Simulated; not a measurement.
# Ni3Pt: one candidate of a structure search, part 2 of 2

Where does this trial cell of Ni3Pt go when cell and atoms are let free?

DFT PBE, scalar-relativistic, plane waves, PAW. Earlier steps stand in the parts before.

### 4 Relaxation on the finer mesh

The end of the coarse run is made exact in the group found at a tolerance of 0.06 Å and reduced to its primitive cell.

Input file input.yaml:

```yaml
crystal:
  lattice:
    - [2.641124383, 0.0, 0.0]
    - [-1.3205621915, 2.2872808103, 0.0]
    - [0.0, 0.0, 8.2539953599]
  atoms:
    - { symbol: Ni, position: [0.3333333333, 0.6666666667, 0.5], spin: -0.84 }
    - { symbol: Ni, position: [0.6666666667, 0.3333333333, 0.2645250716], spin: -0.84 }
    - { symbol: Ni, position: [0.6666666667, 0.3333333333, 0.7354749284], spin: -0.84 }
    - { symbol: Pt, position: [0.3333333333, 0.6666666667, 0.0], spin: -0.25 }
basis:
  ecutwfc: 420
kpoints:
  mp_grid: { grid: [18, 18, 6] }
hamiltonian:
  xc: pbe
scf:
  occupations: { method: gaussian, width: 0.1 }
output:
  forces: true
  stress: true
  eigenvalues: true
  populations: true
  write_density: true
  write_potential: true
  elf: true
  volumetric_format: npy
magnetization:
  spin_polarized: true
relax:
  adjacent_minimum: "off"
  f_tol: 0.01
  max_steps: 80
  cell: { stress_tol: 0.05 }
```

Command:

```bash
$ dft run input.yaml --threads 4 --pin off --max-ram 8192MiB --backend cpu --events-out ev --progress --plain --runs-dir out
```

The program printed:

```text
Warning: RAYON_NUM_THREADS=4 ignored (pool sized by the plan → 4); use --threads N
Engine: dft, aarch64-unknown-linux-gnu
Pseudopotentials: kind: paw
Pseudopotential: Ni, paw, valence charge 18, recommended cutoff 420 eV (normal), Ni.paw
Pseudopotential: Pt, paw, valence charge 18, recommended cutoff 420 eV (normal), Pt.paw
Functional definition: PBE
  parameter kappa = 0.804
  parameter beta = 0.06672455060314922
  exchange = pbe_x(kappa = kappa, mu = beta*pi^2/3)
  correlation = pbe_c(beta = beta)
Crystal: 4 atoms, lattice volume = 49.862 Å³
Basis set: ecut = 420 eV, 981 PW (Γ), exchange–correlation on 36×36×120 points (8 copies of the dense FFT grid, shifted against one another)
Bands: 45, of which v1, the nominal top of the filled ones, is band 36 counted from 1 (35 counted from 0)
Symmetry: 12 space group operations
Space group: P-6m2 (ITA 187), of the structure as read, at distance tolerance 3.7e-5 Å
Magnetic group: BNS 187.209 (UNI 1439), of the structure as read, at distance tolerance 3.7e-5 Å
k-points: 148 of 1944 (time reversal used)
Non-local potential: Ni, projectors of the file, l = 0: 3, l = 1: 2, l = 2: 3, l = 3: 1
Non-local potential: Pt, projectors of the file, l = 0: 3, l = 1: 2, l = 2: 2, l = 3: 1
PAW form: soft (Blöchl's): semilocal exchange-correlation on the pseudo side does not see the compensation charge
PAW one-centre angular grid: Ni, 590 points (default); XC on 64 Gauss nodes
PAW one-centre angular grid: Pt, 590 points (default); XC on 64 Gauss nodes
Initial density: superposition of atomic densities (chi_scale 0.1, normalization cell)
Starting moments: Σ|m| = 2.77 μB on 4 of 4 sites
Initial wavefunctions: pseudopotential atomic-orbital guess
Functional: x = pbe(κ = 0.804, μ = 0.2195149727645171), c = pbe(β = 0.06672455060314922)
SCF iter   1: F=—  HF=-30039.084743 eV  |F-HF|=—  |Δ(HF+E_count)|=         —  Δρ=4.43e-2 (↑4.43e-2 ↓3.73e-2)  dr2=8.46e0  dr2_m=1.08e-1  M=-2.683 μB ∫|m|=2.811 μB  β_m=0.30  ethr=3.10e-3  ⟨swp⟩=5.9  Hψ=43059  notcnv=0  defer=124
Mixer restart at iter 1: flushing history
preconditioner: auto → Kerker (q_TF=auto, 2.901 Å⁻¹)  [metal: Δε(μ)=0.004 eV  Ē_g=8.677 eV  σ=0.100 eV  W_gap=0.02  n_scr=24 (ndim 8)  ℏωp=33.3 eV  f_vac=0.000  D(μ)=8.46/eV (n_scr^D=140)]
spin=Collinear: Kerker preconditioning applied to the charge; magnetization (m = ρ↑ − ρ↓) channel mixes plain (no charge-response kernel on spin).
SCF iter   2: F=—  HF=-30039.958173 eV  |F-HF|=—  |Δ(HF+E_count)|=   8.73e-1  Δρ=3.38e-2 (↑3.31e-2 ↓3.38e-2)  dr2=7.83e0  dr2_m=3.20e-2  M=-2.586 μB ∫|m|=2.748 μB  β_m=0.65  ethr=3.10e-3  ⟨swp⟩=2.0  Hψ=17234  notcnv=0  defer=583
SCF iter   3: F=—  HF=-30041.755452 eV  |F-HF|=—  |Δ(HF+E_count)|=    1.80e0  Δρ=2.25e-2 (↑2.25e-2 ↓1.62e-2)  dr2=4.28e0  dr2_m=1.17e-2  M=-2.424 μB ∫|m|=2.654 μB  β_m=0.82  ethr=3.10e-3  ⟨swp⟩=2.8  Hψ=21781  notcnv=0  defer=663
SCF iter   4: F=—  HF=-30042.288684 eV  |F-HF|=—  |Δ(HF+E_count)|=   5.33e-1  Δρ=3.91e-2 (↑3.91e-2 ↓2.68e-2)  dr2=2.33e0  dr2_m=1.94e-2  M=-2.169 μB ∫|m|=2.455 μB  β_m=0.68  ethr=3.10e-3  ⟨swp⟩=2.4  Hψ=17497  notcnv=0  defer=704
SCF iter   5: F=—  HF=-30041.949032 eV  |F-HF|=—  |Δ(HF+E_count)|=   3.40e-1  Δρ=1.45e-2 (↑1.45e-2 ↓7.78e-3)  dr2=1.43e-1  dr2_m=9.21e-3  M=-2.283 μB ∫|m|=2.545 μB  β_m=0.70  ethr=3.10e-3  ⟨swp⟩=2.2  Hψ=20276  notcnv=0  defer=737
SCF iter   6: F=—  HF=-30041.979599 eV  |F-HF|=—  |Δ(HF+E_count)|=         —  Δρ=1.28e-2 (↑1.28e-2 ↓7.99e-3)  dr2=1.10e-1  dr2_m=1.46e-2  M=-2.373 μB ∫|m|=2.645 μB  β_m=0.70  ethr=1.99e-4  ⟨swp⟩=2.0  Hψ=25512  notcnv=0  defer=741
Mixer restart at iter 6: flushing history
SCF iter   7: F=—  HF=-30042.004429 eV  |F-HF|=—  |Δ(HF+E_count)|=   2.48e-2  Δρ=2.40e-2 (↑2.40e-2 ↓8.08e-3)  dr2=3.25e-1  dr2_m=3.85e-2  M=-2.345 μB ∫|m|=2.622 μB  β_m=0.38  ethr=1.52e-4  ⟨swp⟩=2.1  Hψ=25928  notcnv=0  defer=734  recentre
SCF iter   8: F=—  HF=-30041.969415 eV  |F-HF|=—  |Δ(HF+E_count)|=   3.50e-2  Δρ=5.62e-3 (↑5.62e-3 ↓4.50e-3)  dr2=1.80e-2  dr2_m=5.74e-3  M=-2.370 μB ∫|m|=2.647 μB  β_m=0.56  ethr=1.52e-4  ⟨swp⟩=2.2  Hψ=25525  notcnv=0  defer=724
SCF iter   9: F=—  HF=-30041.968569 eV  |F-HF|=—  |Δ(HF+E_count)|=   8.46e-4  Δρ=3.18e-3 (↑3.18e-3 ↓6.62e-4)  dr2=6.18e-3  dr2_m=1.10e-3  M=-2.378 μB ∫|m|=2.661 μB  β_m=0.52  ethr=2.50e-5  ⟨swp⟩=2.1  Hψ=20556  notcnv=0  defer=724
SCF iter  10: F=—  HF=-30041.967666 eV  |F-HF|=—  |Δ(HF+E_count)|=   9.03e-4  Δρ=1.07e-3 (↑1.07e-3 ↓4.48e-4)  dr2=8.09e-4  dr2_m=8.87e-5  M=-2.372 μB ∫|m|=2.656 μB  β_m=0.66  ethr=8.58e-6  ⟨swp⟩=2.0  Hψ=17774  notcnv=0  defer=724
SCF iter  11: F=—  HF=-30041.967895 eV  |F-HF|=—  |Δ(HF+E_count)|=   2.28e-4  Δρ=4.29e-4 (↑4.29e-4 ↓1.70e-4)  dr2=1.33e-4  dr2_m=1.08e-5  M=-2.368 μB ∫|m|=2.651 μB  β_m=0.81  ethr=1.12e-6  ⟨swp⟩=2.3  Hψ=19323  notcnv=0  defer=724
SCF iter  12: F=—  HF=-30041.967915 eV  |F-HF|=—  |Δ(HF+E_count)|=   2.01e-5  Δρ=3.42e-4 (↑3.42e-4 ↓9.40e-5)  dr2=9.53e-5  dr2_m=8.57e-6  M=-2.368 μB ∫|m|=2.651 μB  β_m=0.90  ethr=1.85e-7  ⟨swp⟩=1.5  Hψ=15689  notcnv=0  defer=724
SCF iter  13: F=—  HF=-30041.967912 eV  |F-HF|=—  |Δ(HF+E_count)|=   2.62e-6  Δρ=6.32e-5 (↑6.32e-5 ↓1.68e-5)  dr2=3.08e-6  dr2_m=3.57e-7  M=-2.368 μB ∫|m|=2.652 μB  β_m=0.95  ethr=1.32e-7  ⟨swp⟩=1.3  Hψ=13555  notcnv=0  defer=724
SCF iter  14: F=—  HF=-30041.967912 eV  |F-HF|=—  |Δ(HF+E_count)|=   1.69e-7  Δρ=4.83e-5 (↑4.83e-5 ↓1.19e-5)  dr2=8.67e-7  dr2_m=3.15e-7  M=-2.368 μB ∫|m|=2.652 μB  β_m=0.98  ethr=4.28e-9  ⟨swp⟩=2.0  Hψ=17017  notcnv=0  defer=724
SCF iter  15: F=—  HF=-30041.967912 eV  |F-HF|=—  |Δ(HF+E_count)|=   8.27e-8  Δρ=3.12e-5 (↑3.12e-5 ↓8.75e-6)  dr2=5.06e-7  dr2_m=9.07e-8  M=-2.368 μB ∫|m|=2.652 μB  β_m=0.99  ethr=1.20e-9  ⟨swp⟩=1.0  Hψ=13331  notcnv=0  defer=724
SCF iter  16: F=—  HF=-30041.967912 eV  |F-HF|=—  |Δ(HF+E_count)|=   3.01e-8  Δρ=7.82e-6 (↑7.82e-6 ↓4.10e-6)  dr2=3.51e-8  dr2_m=3.45e-9  M=-2.368 μB ∫|m|=2.652 μB  β_m=0.86  ethr=7.02e-10  ⟨swp⟩=2.0  Hψ=16810  notcnv=0  defer=724
SCF iter  17: F=-30041.967912 eV  HF=-30041.967912 eV  |F-HF|=4.59e-8  |Δ(HF+E_count)|=   8.79e-9  Δρ=9.49e-6 (↑9.49e-6 ↓1.50e-6)  dr2=5.14e-8  dr2_m=8.72e-9  M=-2.368 μB ∫|m|=2.652 μB  ethr=4.88e-11  ⟨swp⟩=12.1  Hψ=89833  notcnv=0
SCF 1 converged in 17 iterations: F = -30041.967912 eV  dr2 = 5.14e-8
relax step   1: F+E_penalty+E_count = -30041.96791195 eV  Δ(F+E_penalty+E_count) = +0.000e0 eV  max|allowed force component| = 8.431e-2 eV/Å  Δτ_max = 0.0000 Å  P = +0.100 GPa  Ω = 49.862 Å³  (17 SCF iters, dr2 threshold 1.00e-7 eV, accepted)
[... 18 lines left out ...]
relax step   2: F+E_penalty+E_count = -30041.96869716 eV  Δ(F+E_penalty+E_count) = -7.852e-4 eV  max|allowed force component| = 2.625e-2 eV/Å  Δτ_max = 0.0057 Å  P = -0.182 GPa  Ω = 49.927 Å³  energy of the carried Pulay correction = -2.679e-5 eV  (11 SCF iters, dr2 threshold 4.00e-7 eV, accepted)
[... 16 lines left out ...]
relax step   3: F+E_penalty+E_count = -30041.96883573 eV  Δ(F+E_penalty+E_count) = -1.386e-4 eV  max|allowed force component| = 6.633e-4 eV/Å  Δτ_max = 0.0028 Å  P = +0.111 GPa  Ω = 49.855 Å³  energy of the carried Pulay correction = +3.134e-6 eV  (12 SCF iters, dr2 threshold 1.53e-7 eV, accepted)
[... 14 lines left out ...]
relax step   4: F+E_penalty+E_count = -30041.96883584 eV  Δ(F+E_penalty+E_count) = -1.148e-7 eV  max|allowed force component| = 1.988e-4 eV/Å  Δτ_max = 0.0001 Å  P = -0.006 GPa  Ω = 49.883 Å³  energy of the carried Pulay correction = -8.521e-6 eV  (10 SCF iters, dr2 threshold 4.46e-8 eV, accepted)
[... 14 lines left out ...]
relax step   5: F+E_penalty+E_count = -30041.96884114 eV  Δ(F+E_penalty+E_count) = -5.297e-6 eV  max|allowed force component| = 1.987e-4 eV/Å  Δτ_max = 0.0000 Å  P = -0.006 GPa  Ω = 49.883 Å³  stress off target by 1.64e-2 GPa  SCF on the basis re-selected at this cell (its energy is not comparable with the rows above)  (10 SCF iters)
basis re-selected at this cell: Δ(F+E_penalty+E_count) = -5.297e-6 eV, ΔP = -0.000 GPa vs the last step (what re-selecting the basis moved, of the pressure what is left beyond the Pulay correction that the steps carried, after the strain that the cell walked since its last selection, with what the two solves' SCF thresholds leave and, on support functions, any second-order correction that the steps lacked; it is no measure of the basis error at this ecutwfc). This SCF's stress stands 1.64e-2 GPa from its target on what of the cell is left free (relax.cell.stress_tol is 5.00e-2 GPa) and its largest allowed force component is 1.99e-4 eV/Å (relax.f_tol is 1.00e-2 eV/Å): within both
SCF converged after 10 iterations
Magnetization: -2.3597 μB (34.8201 up, 37.1799 down)
Absolute magnetization: 2.6449 μB (∫|ρ↑−ρ↓|, with the PAW one-centre terms)
Spin contamination: 0.0361 ħ² per cell (⟨S²⟩ above its minimum at these occupations)
Per-site moments (μB) at R_I (Å): [(-0.7655775281100793, 1.0174693713495153), (-0.760131140974022, 1.0174693713495158), (-0.7601311409740222, 1.0174693713495153), (-0.20148797478586347, 1.0883236064621824)]
Free energy (F): -30041.968841 eV
Harris-Foulkes:  -30041.968841 eV  (|F-HF|=3.27e-11)
Internal energy: -30041.922030 eV  (E = F + TS)
E sigma→0 (E₀):  -30041.945436 eV
Entropy (-TS):   -0.046811 eV (-11.703 meV/atom)
Fermi energy:    18.872870 eV
--- Per-component energies (eV) ---
  E_band       = -1024.035458
  E_kinetic    = 1482.715373
  E_local      = -12340.760259  (includes V_loc(G=0)·N_el)
  E_nonlocal   = 2111.592728
  E_hartree    = 5111.973730
  E_xc         = -514.981864
  E_vxc        = -629.257073  (∫ρ·V_xc dr)
  E_paw        = -14347.541954  (= ΣΔE_a)
  E_vpaw       = -1872.275356  (= ΣTr[D̂ρ^β])
  E_aug_tail   = 0.001733  (compensation charges beyond the density's cutoff)
  E_ewald      = -11544.921517
  E_smearing   = -0.046811  (= −TS)
  E_closure    = 0.000000  (closes the sum)
  Σ components = -30041.968841   (vs F -30041.968841, Δ=0.00e0)
--- Forces (eV/Å), atoms counted from 1 ---
  atom   1  Ni    -0.00000000     0.00000000     0.00000000
  atom   2  Ni     0.00000000    -0.00000000     0.00019872
  atom   3  Ni    -0.00000000    -0.00000000    -0.00019872
  atom   4  Pt     0.00000000     0.00000000     0.00000000
  max |Σ_I F_I| component: 9.25e-17 eV/Å
--- Stress (GPa, compression-positive) ---
       -0.000707       0.000000       0.000000
       -0.000000      -0.000707       0.000000
        0.000000       0.000000      -0.016405
  P = ⅓ Tr σ = -0.0059 GPa (-0.059 kbar)
--- Band table (eV; the first three rows and the last of 296) ---
  k-point 0 ↑: bands = ["-83.8515", "-83.7488", "-83.7470", "-79.8357", "-44.3583", "-44.2048", "-44.1776", "-44.1776", "-44.1635", "-44.0892", "-44.0892", "-44.0863", "-44.0863", "-33.9108", "-33.8213", "-33.8213", "9.1589", "11.1828", "12.5342", "13.5635", "14.9912", "14.9912", "15.8797", "16.9724", "17.0963", "17.0963", "17.2563", "17.2563", "17.5206", "17.5429", "17.5429", "17.6171", "17.6171", "18.5376", "18.5376", "18.6037", "18.6037", "18.8928", "18.8928", "18.9213", "25.1123", "32.2409", "34.4417", "34.7199", "39.3866"]
[... 3 lines left out ...]
--- Relaxed structure (4 steps of the walk, 4 accepted, 1 SCFs on fresh bases) ---
  F+E_penalty+E_count = -30041.96884114 eV   max|allowed force component| = 1.987e-4 eV/Å   (the final SCF, on the basis selected at the relaxed cell)
  cell:  # Å, volume = 49.8830 Å³
    - [2.638360258090139, 0.0, 0.0]
    - [-1.3191801290450695, 2.284887007841329, 0.0]
    - [0.0, 0.0, 8.274726039028401]
  atoms:
    - { symbol: Ni, position: [0.33333333333333326, 0.6666666666666666, 0.5] }
    - { symbol: Ni, position: [0.6666666666666665, 0.3333333333333333, 0.26554606756858246] }
    - { symbol: Ni, position: [0.6666666666666665, 0.3333333333333333, 0.7344539324314174] }
    - { symbol: Pt, position: [0.33333333333333326, 0.6666666666666666, 6.526693206915755e-20] }
--- Löwdin populations: 4 sites ---
  site symbol       q [e]    m [muB]
     0     Ni     17.7585    -0.7574
     1     Ni     17.7287    -0.7411
     2     Ni     17.7287    -0.7411
     3     Pt     17.9830    -0.2216
  spilling = 0.011125 (of n_electrons = 72.000000)
```

It took 2 min on 4 threads of Arm Neoverse V2, shared host; peak memory 0.76 GiB.

The steps of the relaxation:

```csv
step,E - E(step 1) (eV/cell),largest force component (eV/Å),pressure (GPa),volume (Å³)
1,0.0000,0.0843,0.10,49.86
2,-0.0008,0.0262,-0.18,49.93
3,-0.0009,0.0007,0.11,49.85
4,-0.0009,0.0002,-0.01,49.88
5,-0.0009,0.0002,-0.01,49.88
```

Step 1 is the start. Step 5 repeats the geometry before it on a plane-wave basis chosen anew for that cell, so its energy need not be comparable with the rows above.

|  | before | after | change |
| --- | --- | --- | --- |
| a (Å) | 2.641 | 2.638 | -0.1 % |
| b (Å) | 2.641 | 2.638 | -0.1 % |
| c (Å) | 8.254 | 8.275 | +0.3 % |
| volume (Å³/atom) | 12.47 | 12.47 | 0.0 % |
| shortest distance (Å) | 2.470 | 2.467 | -0.2 % |
| space group (0.01 Å) | P-6m2 | P-6m2 | same |

The run keeps the 12 symmetry operations of the start, so it could not have lowered the symmetry.

Per atom:

| atom | moment in the atom's sphere (μB) | Löwdin electrons |
| --- | --- | --- |
| Ni1 | -0.77 | 17.76 |
| Ni2 | -0.76 | 17.73 |
| Ni3 | -0.76 | 17.73 |
| Pt4 | -0.20 | 17.98 |

The Löwdin counts miss 0.80 of the 72 electrons, which the atomic orbitals do not span, so they are no charges.

Density in a lattice plane of the grid's cell (edges 2.64 and 8.27 Å, at 0.667 of the third edge), which holds Ni and Pt.

Ten even steps from ' ' (0.22 e/Å³) to '@' (48.80 e/Å³):
```
    ......      
                
                
                
                
                
                
                
    ..::        
  ..##@@::      
    ..::        
                
                
                
                
                
                
                
    ......      
  ..::::..      
```
Columns run along the first of these edges and rows up along the second, over one cell in 8 and 20 even steps from the bottom left corner. Atoms in the plane (fractional): Ni at (0.33, 0.50), Pt at (0.33, 0.00).

ELF in the same plane.

Ten even steps from ' ' (0.15) to '@' (0.68):
```
--##@@@@%%==::::
::--==++==::::..
..::::::::..    
  ..::::..      
    ..::    ....
    ::::..      
..::::..::..    
..    ..  ....::
  ..==++::  ....
  --%%@@==..  ..
  ..==++::  ....
..    ..  ....::
..::::..::..    
    ::::..      
    ..::    ....
  ..::::..      
..::::::::..    
::--==++==::::..
--##@@@@%%==::::
==%%@@@@@@++::::
```
Columns run along the first of these edges and rows up along the second, over one cell in 8 and 20 even steps from the bottom left corner. Atoms in the plane (fractional): Ni at (0.33, 0.50), Pt at (0.33, 0.00).

Both are smooth fields of the valence electrons: close to the nuclei they are not physical.

Spin density (up less down) in a lattice plane of the grid's cell (edges 2.64 and 8.27 Å, at 0.667 of the third edge), which holds Ni and Pt.

Ten even steps from ' ' (-2.54 e/Å³) to '@' (0.01 e/Å³):
```
@@@@@@@@@@@@@@@@
@@@@@@@@@@@@@@@@
@@@@@@@@@@@@@@@@
@@@@@@@@@@@@@@@@
@@@@@@@@@@@@@@@@
@@@@@@@@@@@@@@@@
@@@@@@@@@@@@@@@@
@@@@@@@@@@@@@@@@
@@@@####@@@@@@@@
@@%%::  %%@@@@@@
@@@@####@@@@@@@@
@@@@@@@@@@@@@@@@
@@@@@@@@@@@@@@@@
@@@@@@@@@@@@@@@@
@@@@@@@@@@@@@@@@
@@@@@@@@@@@@@@@@
@@@@@@@@@@@@@@@@
@@@@@@@@@@@@@@@@
@@@@@@@@@@@@@@@@
@@@@@@@@@@@@@@@@
```
Columns run along the first of these edges and rows up along the second, over one cell in 8 and 20 even steps from the bottom left corner. Atoms in the plane (fractional): Ni at (0.33, 0.50), Pt at (0.33, 0.00).

### 5 Outcome

What follows sums up all 2 parts. Changes of volume or cell count from the first structure of part 1.

| quantity | value |
| --- | --- |
| symmetry at the end (tolerance 0.05 Å) | space group P-6m2 (No. 187) |
| conventional cell | a = 2.638 Å, b = 2.638 Å, c = 8.275 Å, α = 90.00°, β = 90.00°, γ = 120.00° |
| volume | 12.47 Å³/atom |
| energy over the elements | +0.06 eV/atom |
| gap on the mesh | none (metal) |
| total moment | -2.36 μB/cell |

**Reading.** The space group P-6m2 (No. 187) is kept, and the volume per atom grows by 7.9 % from the first guess. With a positive formation energy it can't be a ground state. No finished test with a distortion of lower symmetry is shown, so the end may be a saddle point. The runs treat Pt without spin-orbit coupling. Other magnetic orders were not searched.
